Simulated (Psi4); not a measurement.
**KF (SMILES [F][K]): MP2/def2-TZVPP**

Aim: the energy change on altering one bond length of KF at MP2/def2-TZVPP, from 2 runs. 

The results are computed with Psi4 1.11.

### 1 Starting point

KF has 2 atoms, charge 0, and is taken as a singlet. SMILES: `[F][K]`. Geometry: relaxed at PBE0-D4/def2-TZVP.

Bond lengths: F1–K2 2.188 Å.

### 2 The energy at MP2/def2-TZVPP

The input, fk.inp:

```
memory 1600 MB

molecule {
  0 1
  F      1.78786989    -0.68483675     0.88892717
  K     -1.73212297     0.57107523    -0.88117929
  units bohr
  symmetry c1
  no_reorient
  no_com
}

set {
  puream          true
  e_convergence   1e-09
  d_convergence   1e-08
  scf_type        pk
  num_frozen_docc 6
  mp2_type        conv
}

energy('mp2/def2-TZVPP')
```

Launch:

```
$ psi4 fk.inp fk.out -n 1
```

fk.out:

```text
[...]
  Running in c1 symmetry.
[...]
  Nuclear repulsion =   41.351007891155689
[...]
  Multiplicity = 1
[...]
  Nalpha       = 14
  Nbeta        = 14
[...]
    Number of basis functions: 64
[...]
   @RHF iter   1:  -698.56588968535357   -6.71540e-01   8.45412e-03 DIIS/ADIIS
[...]
   @RHF iter  10:  -698.67344269028024   -2.38742e-12   3.60426e-09 DIIS
[...]
    Orbital Energies [Eh]
    ---------------------
    Doubly Occupied:
       1A   -133.499859     2A    -26.044339     3A    -14.456370
       4A    -11.486241     5A    -11.486241     6A    -11.485826
       7A     -1.717653     8A     -1.311332     9A     -0.928336
      10A     -0.928336    11A     -0.917468    12A     -0.414857
      13A     -0.409481    14A     -0.409481
[...]
  @RHF Final Energy:  -698.67344269028024
   => Energetics <=
    Nuclear Repulsion Energy =             41.3510078911556889
    One-Electron Energy =               -1049.0572600739369591
    Two-Electron Energy =                 309.0328094925011442
    Total Energy =                       -698.6734426902801260
[...]
 Multipole Moments:
 ------------------------------------------------------------------------------------
     Multipole            Electronic (a.u.)      Nuclear  (a.u.)        Total (a.u.)
 ------------------------------------------------------------------------------------
 L = 1.  Multiply by 2.5417464519 to convert [e a0] to [Debye]
 Dipole X            :         13.8002778          -16.8195074           -3.0192296
 Dipole Y            :         -3.6096559            4.6868986            1.0772427
 Dipole Z            :          7.2237754           -8.7420620           -1.5182866
 Magnitude           :                                                    3.5470260
[...]
	SCS-MP2 Total Energy (a.u.)        :  -699.08917689917735
	SOS-MP2 Total Energy (a.u.)        :  -699.05016682414453
	SCSN-MP2 Total Energy (a.u.)       :  -698.87941588645378
[...]
	SOS-PI-MP2 Total Energy (a.u.)     :  -699.11295417978852
[...]
	MP2 Total Energy (a.u.)            :  -699.10440969359900
[...]
```

It took 1.6 s on 1 thread of Intel Xeon 6975P-C (Granite Rapids), shared host; peak memory 0.27 GiB.

### 3 The distorted shape

The input, job.in:

```
memory 1600 MB

molecule {
  0 1
  F      2.436278    -0.894086     1.219769
  K     -0.916600     0.302200    -0.466300
  symmetry c1
  no_reorient
  no_com
}

set basis def2-TZVPP
set puream true
set e_convergence 1e-09
set d_convergence 1e-08
set scf_type pk
set num_frozen_docc 6
set mp2_type conv

energy("mp2")
```

Launch:

```
$ psi4 -i job.in -o job.out -n 1
```

job.out:

```text
[...]
  Running in c1 symmetry.
[...]
  Nuclear repulsion =   22.972659728678718
[...]
  Multiplicity = 1
[...]
  Nalpha       = 14
  Nbeta        = 14
[...]
    Number of basis functions: 64
[...]
   @RHF iter   1:  -698.48368285642152   -6.71397e-01   8.41651e-03 DIIS/ADIIS
[...]
   @RHF iter  10:  -698.59105210448820   -3.97904e-12   5.01201e-09 DIIS
[...]
    Orbital Energies [Eh]
    ---------------------
    Doubly Occupied:
       1A   -133.611036     2A    -25.943364     3A    -14.567751
       4A    -11.597702     5A    -11.597702     6A    -11.597550
       7A     -1.824712     8A     -1.195169     9A     -1.032616
      10A     -1.032616    11A     -1.029244    12A     -0.305260
      13A     -0.305260    14A     -0.300348
[...]
  @RHF Final Energy:  -698.59105210448820
   => Energetics <=
    Nuclear Repulsion Energy =             22.9726597286787175
    One-Electron Energy =               -1011.2467658845578171
    Two-Electron Energy =                 289.6830540513908545
    Total Energy =                       -698.5910521044881989
[...]
 Multipole Moments:
 ------------------------------------------------------------------------------------
     Multipole            Electronic (a.u.)      Nuclear  (a.u.)        Total (a.u.)
 ------------------------------------------------------------------------------------
 L = 1.  Multiply by 2.5417464519 to convert [e a0] to [Debye]
 Dipole X            :        -14.5521840            8.5247473           -6.0274366
 Dipole Y            :          6.5063214           -4.3557696            2.1505519
 Dipole Z            :         -7.0338876            4.0028576           -3.0310301
 Magnitude           :                                                    7.0811023
[...]
	SCS-MP2 Total Energy (a.u.)        :  -699.00523250834385
	SOS-MP2 Total Energy (a.u.)        :  -698.96676179006727
	SCSN-MP2 Total Energy (a.u.)       :  -698.79417749698837
[...]
	SOS-PI-MP2 Total Energy (a.u.)     :  -699.02938007099715
[...]
	MP2 Total Energy (a.u.)            :  -699.01955566396714
[...]
```

It took 1.6 s on 1 thread of Intel Xeon 6975P-C (Granite Rapids), shared host; peak memory 0.27 GiB.

### 4 What came out

At MP2/def2-TZVPP, 6 core orbitals frozen:

```
                                                         quantity          value
                                        first shape: total energy  -699.10441 Eh
                 first shape: HOMO energy (Hartree–Fock orbitals)      -11.14 eV
                 first shape: LUMO energy (Hartree–Fock orbitals)        0.02 eV
               first shape: HOMO–LUMO gap (Hartree–Fock orbitals)       11.16 eV
         first shape: correlation energy (6 core orbitals frozen)     -431.0 mEh
                                    distorted shape: total energy  -699.01956 Eh
             distorted shape: HOMO energy (Hartree–Fock orbitals)       -8.17 eV
             distorted shape: LUMO energy (Hartree–Fock orbitals)       -0.95 eV
           distorted shape: HOMO–LUMO gap (Hartree–Fock orbitals)        7.22 eV
     distorted shape: correlation energy (6 core orbitals frozen)     -428.5 mEh
energy change with the F1–K2 bond stretched from 2.188 to 3.939 Å       2.309 eV
```

In words: With the F1–K2 bond stretched from 2.188 to 3.939 Å the energy rises by 2.31 eV (53 kcal/mol). The first shape isn't relaxed at this level, so the change isn't measured from a minimum.
